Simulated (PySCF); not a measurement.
# C₆H₇ClO₂: a tour of settings, part 2 of 2

PySCF 2.14.0. Atoms count from 0. The steps go on from the part before.

## 5. Indirect couplings: BLYP/6-31G*

What the job is given:

```
{"job": {"kind": "j", "xc": "BLYP", "basis": "6-31G*", "scf": {"conv": 1e-07}, "grid": 4}, "charge": 0, "multiplicity": 1}
C      1.866460    -1.223460     0.590783
C      1.831084    -0.073131    -0.056740
Cl     2.981021     0.350473    -1.274360
C      0.790653     0.986839     0.149683
O     -0.204408     0.661747     1.122157
C     -1.277318     0.666849     0.162479
C     -1.970232    -0.675637    -0.012191
C     -0.292279     1.041212    -0.925989
O     -0.331596     1.250728    -2.096186
H      2.626497    -1.959962     0.406938
H      1.126278    -1.428132     1.344065
H      1.266126     1.954733     0.349893
H     -2.005048     1.453850     0.392772
H     -1.239762    -1.447519    -0.242588
H     -2.488924    -0.942972     0.904595
H     -2.686149    -0.606674    -0.826721
```

Level: BLYP/6-31G* indirect spin-spin coupling, non-relativistic, gas phase.

The program printed:

```text
final grid: 366816 points
cycle   1  E = -843.0001953991  dE =  1.369e+00  |g| = 1.125e+00  |ddm| = 4.168e+00
cycle   2  E = -841.5666468125  dE =  1.434e+00  |g| = 2.824e+00  |ddm| = 4.142e+00
cycle   3  E = -843.2143459630  dE = -1.648e+00  |g| = 4.210e-01  |ddm| = 3.403e+00
cycle   4  E = -843.2513840825  dE = -3.704e-02  |g| = 1.888e-01  |ddm| = 6.105e-01
cycle   5  E = -843.2571522136  dE = -5.768e-03  |g| = 9.226e-02  |ddm| = 2.691e-01
cycle   6  E = -843.2588829091  dE = -1.731e-03  |g| = 2.346e-02  |ddm| = 1.089e-01
cycle   7  E = -843.2589919678  dE = -1.091e-04  |g| = 8.688e-03  |ddm| = 2.644e-02
cycle   8  E = -843.2590088025  dE = -1.683e-05  |g| = 3.044e-03  |ddm| = 9.469e-03
cycle   9  E = -843.2590112119  dE = -2.409e-06  |g| = 7.043e-04  |ddm| = 3.960e-03
cycle  10  E = -843.2590113183  dE = -1.064e-07  |g| = 2.901e-04  |ddm| = 9.860e-04
cycle  11  E = -843.2590113362  dE = -1.784e-08  |g| = 1.474e-04  |ddm| = 4.994e-04
converged SCF energy = -843.2590113362

Indirect spin-spin couplings (Hz)
  i      j    bonds     total        FC       PSO       DSO        SD
  0 C    9 H    1    171.381   170.297     0.254     0.830         -
  0 C   10 H    1    172.287   171.234     0.171     0.882         -
  0 C   11 H    3      5.245     5.396     0.191    -0.342         -
  0 C   13 H    6      0.404     0.239    -0.181     0.346         -
  0 C   14 H    6      0.238     0.258     0.016    -0.036         -
  1 C    9 H    2     -4.583    -3.192    -1.124    -0.267         -
  1 C   10 H    2      5.889     7.372    -1.305    -0.179         -
  1 C   11 H    2     -6.088    -6.159    -0.145     0.216         -
  1 C   12 H    4     -1.690    -1.612     0.259    -0.338         -
  1 C   13 H    5      0.259     0.088    -0.132     0.304         -
  1 C   14 H    5      0.157     0.190     0.093    -0.126         -
  3 C    9 H    3      4.974     5.204     0.129    -0.359         -
  3 C   10 H    3      2.652     2.640    -0.159     0.171         -
  3 C   11 H    1    170.692   169.651    -0.423     1.464         -
  3 C   12 H    3      2.486     2.757     0.018    -0.289         -
  3 C   13 H    4     -0.233    -0.219    -0.104     0.091         -
  3 C   15 H    4     -0.181    -0.091     0.202    -0.293         -
  4 O    9 H    4     -0.745    -0.846    -0.043     0.144         -
  4 O   10 H    4     -0.662    -0.618     0.239    -0.283         -
  4 O   11 H    2     -6.842    -6.386    -0.479     0.023         -
  4 O   12 H    2     -7.351    -6.863    -0.523     0.035         -
  4 O   13 H    3     -0.976    -0.951     0.036    -0.061         -
  4 O   14 H    3     -1.004    -0.881    -0.088    -0.036         -
  4 O   15 H    3     -6.707    -6.927    -0.003     0.224         -
  5 C    9 H    5     -0.171    -0.054     0.147    -0.264         -
  5 C   11 H    3      1.494     1.762     0.033    -0.300         -
  5 C   12 H    1    162.954   162.036    -0.385     1.304         -
  5 C   13 H    2     -3.007    -2.850    -0.222     0.065         -
  5 C   14 H    2     -3.926    -3.846    -0.115     0.034         -
  5 C   15 H    2      0.791     0.700     0.032     0.059         -
  6 C   11 H    4     -2.244    -2.122     0.289    -0.412         -
  6 C   12 H    2     -0.934    -0.840     0.016    -0.110         -
  6 C   13 H    1    148.713   147.154     0.735     0.823         -
  6 C   14 H    1    147.012   145.416     0.840     0.755         -
  6 C   15 H    1    143.455   141.841     0.857     0.757         -
  7 C    9 H    4     -0.934    -0.889     0.157    -0.202         -
  7 C   10 H    4     -0.954    -0.979     0.033    -0.009         -
  7 C   11 H    2     -3.463    -3.693     0.038     0.191         -
  7 C   12 H    2     -2.008    -2.191     0.050     0.133         -
  7 C   13 H    3      1.719     1.497    -0.088     0.310         -
  7 C   14 H    3      8.616     8.680     0.234    -0.297         -
  7 C   15 H    3      1.914     1.940    -0.152     0.126         -
  8 O   11 H    3     -1.066    -1.208     0.034     0.108         -
  8 O   12 H    3     -1.269    -1.415     0.016     0.131         -
  9 H   10 H    2     -3.180    -2.065     1.987    -3.103         -
  9 H   11 H    4     -3.002    -2.323     0.926    -1.605         -
  9 H   12 H    6     -0.428     0.091     0.847    -1.365         -
  9 H   14 H    7     -0.278    -0.021     0.376    -0.633         -
  9 H   15 H    7     -0.270     0.046     0.477    -0.793         -
 10 H   11 H    4     -2.744    -2.288     0.688    -1.143         -
 10 H   12 H    6     -0.198     0.126     0.681    -1.005         -
 10 H   13 H    7      0.925     0.151    -1.210     1.985         -
 10 H   14 H    7      0.180    -0.065    -0.408     0.653         -
 11 H   12 H    4     -1.527    -1.236     0.456    -0.747         -
 11 H   13 H    5     -0.198     0.298     0.935    -1.432         -
 11 H   14 H    5     -0.944    -0.450     0.982    -1.477         -
 11 H   15 H    5     -0.197     0.320     0.982    -1.498         -
 12 H   13 H    3     11.192    12.281     1.497    -2.585         -
 12 H   14 H    3      5.539     5.768    -0.019    -0.210         -
 12 H   15 H    3      1.389     1.556    -0.016    -0.151         -
 13 H   14 H    2    -13.324   -12.321     1.243    -2.246         -
 13 H   15 H    2    -14.502   -13.484     1.243    -2.261         -
 14 H   15 H    2    -14.781   -13.715     1.438    -2.503         -
```

Wall time 42 s (1 thread of Arm Neoverse V1, shared host); peak memory 0.64 GiB.

The basis is not made for couplings: without tight functions at the nuclei these values are rough.

A choice of the couplings up to four bonds, sorted by the number of bonds, with means over like pairs; isotopes 13C, 1H, 17O:

| pair | bonds | J (Hz) | Fermi contact (Hz) | dihedral (°) |
| --- | --- | --- | --- | --- |
| C0–H10 | 1 | 172.3 | 171.2 | – |
| C0–H9 | 1 | 171.4 | 170.3 | – |
| C3–H11 | 1 | 170.7 | 169.7 | – |
| C5–H12 | 1 | 163.0 | 162.0 | – |
| C6–H13 | 1 | 146.4 | 144.8 | – |
| H13–H14 | 2 | -14.2 | -13.2 | – |
| O4–H12 | 2 | -7.4 | -6.9 | – |
| O4–H11 | 2 | -6.8 | -6.4 | – |
| C1–H11 | 2 | -6.1 | -6.2 | – |
| C1–H10 | 2 | 5.9 | 7.4 | – |
| C1–H9 | 2 | -4.6 | -3.2 | – |
| C7–H11 | 2 | -3.5 | -3.7 | – |
| H9–H10 | 2 | -3.2 | -2.1 | – |
| C5–H13 | 2 | -2.0 | -2.0 | – |
| H12–H13 | 3 | 6.0 | 6.5 | – |
| C0–H11 | 3 | 5.2 | 5.4 | 128 |
| C3–H9 | 3 | 5.0 | 5.2 | 180 |
| C7–H13 | 3 | 4.1 | 4.0 | – |
| O4–H13 | 3 | -2.9 | -2.9 | – |
| C3–H10 | 3 | 2.7 | 2.6 | -2 |
| C3–H12 | 3 | 2.5 | 2.8 | – |
| C5–H11 | 3 | 1.5 | 1.8 | – |
| O8–H12 | 3 | -1.3 | -1.4 | -68 |
| H9–H11 | 4 | -3.0 | -2.3 | – |
| H10–H11 | 4 | -2.7 | -2.3 | – |
| C6–H11 | 4 | -2.2 | -2.1 | – |
| C1–H12 | 4 | -1.7 | -1.6 | – |
| H11–H12 | 4 | -1.5 | -1.2 | – |

Means hide unlike values in this fixed geometry: C5–H13 from -3.9 to 0.8 Hz; H12–H13 from 1.4 to 11.2 Hz; C7–H13 from 1.7 to 8.6 Hz. They hold only if the pairs exchange fast.

The spin-dipole term was not solved, so all couplings lack that part.

The response was solved for the nuclei of H alone, so couplings that need other nuclei can be missing.

Quadrupole couplings from the field gradients of the same density:

| atom | isotope | eQq/h (MHz) | η |
| --- | --- | --- | --- |
| Cl2 | 35Cl | -67.6 | 0.09 |
| O4 | 17O | 10.8 | 0.75 |
| O8 | 17O | 9.990 | 0.46 |

Shifts (PBE0/pcSseg-1, scaled to CDCl3) and these couplings together give the proton spectrum at 600 MHz below. Couplings to quadrupolar nuclei are left out.

1H NMR δ 6.01 (t, J = 3.0 Hz, 1H), 5.52 (t, J = 3.1 Hz, 1H), 5.41 (td, J = 2.9, 1.5 Hz, 1H), 5.30 (qd, J = 6.0, 1.5 Hz, 1H), 1.55 (d, J = 6.0 Hz, 3H).

## 6. Indirect couplings: PBE0/STO-3G

The job, as its differences from that of step 5:

```diff
@@ -1,2 +1,2 @@
-{"job": {"kind": "j", "xc": "BLYP", "basis": "6-31G*", "scf": {"conv": 1e-07}, "grid": 4}, "charge": 0, "multiplicity": 1}
+{"job": {"kind": "j", "xc": "PBE0", "basis": "STO-3G", "scf": {"max_cycle": 8}}, "charge": 0, "multiplicity": 1}
 C      1.866460    -1.223460     0.590783
```

Level: PBE0/STO-3G indirect spin-spin coupling, non-relativistic, gas phase.

The program printed:

```text
final grid: 139016 points
cycle   1  E = -832.7590094021  dE =  1.560e+00  |g| = 8.405e-01  |ddm| = 5.503e+00
cycle   2  E = -832.1072568443  dE =  6.518e-01  |g| = 1.868e+00  |ddm| = 2.974e+00
cycle   3  E = -832.9833467848  dE = -8.761e-01  |g| = 1.472e-01  |ddm| = 1.982e+00
cycle   4  E = -832.9882307367  dE = -4.884e-03  |g| = 8.507e-02  |ddm| = 2.799e-01
cycle   5  E = -832.9901334587  dE = -1.903e-03  |g| = 2.227e-02  |ddm| = 1.043e-01
cycle   6  E = -832.9902788708  dE = -1.454e-04  |g| = 5.449e-03  |ddm| = 3.046e-02
cycle   7  E = -832.9902868877  dE = -8.017e-06  |g| = 1.444e-03  |ddm| = 7.450e-03
cycle   8  E = -832.9902874627  dE = -5.749e-07  |g| = 1.603e-04  |ddm| = 1.846e-03
SCF not converged, last energy = -832.9902874627
```

Run time: 2.9 s. Hardware: 1 thread of Arm Neoverse V1, shared host.

Diagnosis: The cap of 8 cycles ended the SCF at a gradient of 1.6e-04. The remedy is to raise the cap. Numbers printed on the way are no properties of the molecule.

## 7. What came out

What follows sums up all 2 parts.

| quantity | value |
| --- | --- |
| 13C shifts against TMS (PBE0/pcSseg-1) | 208.2, 149.1, 118.2, 103.9, 101.2, 21.6 ppm |
| 1H shifts against TMS (PBE0/pcSseg-1, means over atoms taken as alike) | 6.26, 5.74, 5.62, 5.51, 1.53 ppm |
| 35Cl shifts against HCl (PBE0/pcSseg-1) | 227 ppm |
| 17O shifts against H2O (PBE0/pcSseg-1) | 638.9, 57.9 ppm |
| potential on the surface of density 0.002 e/bohr³, 1st and 99th percentile | -1.35 V and 1.17 V |
| lowest singlet (BHandHLYP/def2-SVPD) | 4.39 eV (282 nm), f = 0.002 |
| brightest single state of those computed | state 3, 6.80 eV, f = 0.134 |
| largest coupling of the table (BLYP/6-31G*) | 1J(C,H) C0–H10, 172.3 Hz |
| property runs in this session | 5, of which 1 failed and 1 gave unsound results |

In words: Single values in the summary come from the first sound run of each kind (PBE0/pcSseg-1; BHandHLYP/def2-SVPD; BLYP/6-31G*), which need not be the best level. C7 (ketone carbonyl carbon) lies farthest downfield among carbon, at 208.2 ppm; low-lying n→π* states of the double bond to the heteroatom give a large paramagnetic term (-273 ppm). At PBE0/pcSseg-1: The largest span, 1140 ppm, is at O8, where the paramagnetic term is -701 ppm. By nearest atom (PBE0/pcSseg-1), the HOMO sits on O8 22 %; C0 22 % and the LUMO on C7 41 %; O8 27 %. The lowest singlet, at 4.39 eV, is HOMO→LUMO 0.45, HOMO−1→LUMO 0.39 and is weak; of the 3 states computed, the strongest absorption comes from state 3 at 6.80 eV (the last computed, so partners may be missing). Of the pairs tabulated at BLYP/6-31G*, C0–H10 couples most strongly (172.3 Hz; Fermi contact 171.2 Hz). Couplings across rotatable bonds belong to this one conformer; where others are populated, the observed values are averages. Couplings from bases without tight functions are rough.
